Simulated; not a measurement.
# Nb2CN: the cost of one run

Method: DFT PBE, scalar-relativistic, plane waves, PAW.

### Step 1. The starting structure

Symmetry: R-3m, No. 166, trigonal system. The conventional cell has a = 3.177 Å, b = 3.177 Å, c = 15.570 Å, α = 90.00°, β = 90.00°, γ = 120.00°. Nb (site symmetry 3m) has 3 C at 2.19 Å and 3 N at 2.31 Å as nearest neighbours. C (site symmetry -3m) has 6 Nb at 2.19 Å as nearest neighbours. Around N (site symmetry -3m) lie 6 Nb at 2.31 Å.

Coordinates:

```
CELL_PARAMETERS angstrom
-1.58842 2.75122 0.00000
-3.17683 0.00000 0.00000
-1.58842 0.91707 5.18997
ATOMIC_POSITIONS crystal
Nb 0.25660 0.25660 0.23021
Nb 0.74340 0.74340 0.76979
C 0.00000 0.00000 0.00000
N 0.50000 0.50000 0.50000
```

The structure comes from the Materials Project (structure only).

### Step 2. The base run

Input file input.yaml:

```yaml
crystal:
  lattice:
    - [-1.5884150164, 2.7512155119, 0.0]
    - [-3.1768300328, 0.0, 0.0]
    - [-1.5884150164, 0.9170718373, 5.1899650996]
  atoms:
    - { symbol: Nb, position: [0.256596, 0.256596, 0.230212] }
    - { symbol: Nb, position: [0.743404, 0.743404, 0.769788] }
    - { symbol: C, position: [0.0, 0.0, 0.0] }
    - { symbol: "N", position: [0.5, 0.5, 0.5] }
basis:
  ecutwfc: 420
  fft_grid_basis: typed
kpoints:
  mp_grid: { grid: [12, 12, 10] }
hamiltonian:
  xc: pbe
  pseudopotentials: { kind: paw }
scf:
  occupations: { method: gaussian, width: 0.05 }
output:
  forces: true
  stress: true
  eigenvalues: true
  bader: true
  write_density: true
  volumetric_format: npy
  elf: true
```

Run with:

```sh
dft run input.yaml --threads 1 --pin off --max-ram 2560MiB --backend cpu --events-out ev --progress --plain --runs-dir out
```

**Question.** How long does this run take on 1 thread of Arm Neoverse N1, shared host, and how much memory does it need?

About 81 s, with a peak of 0.54 GiB.
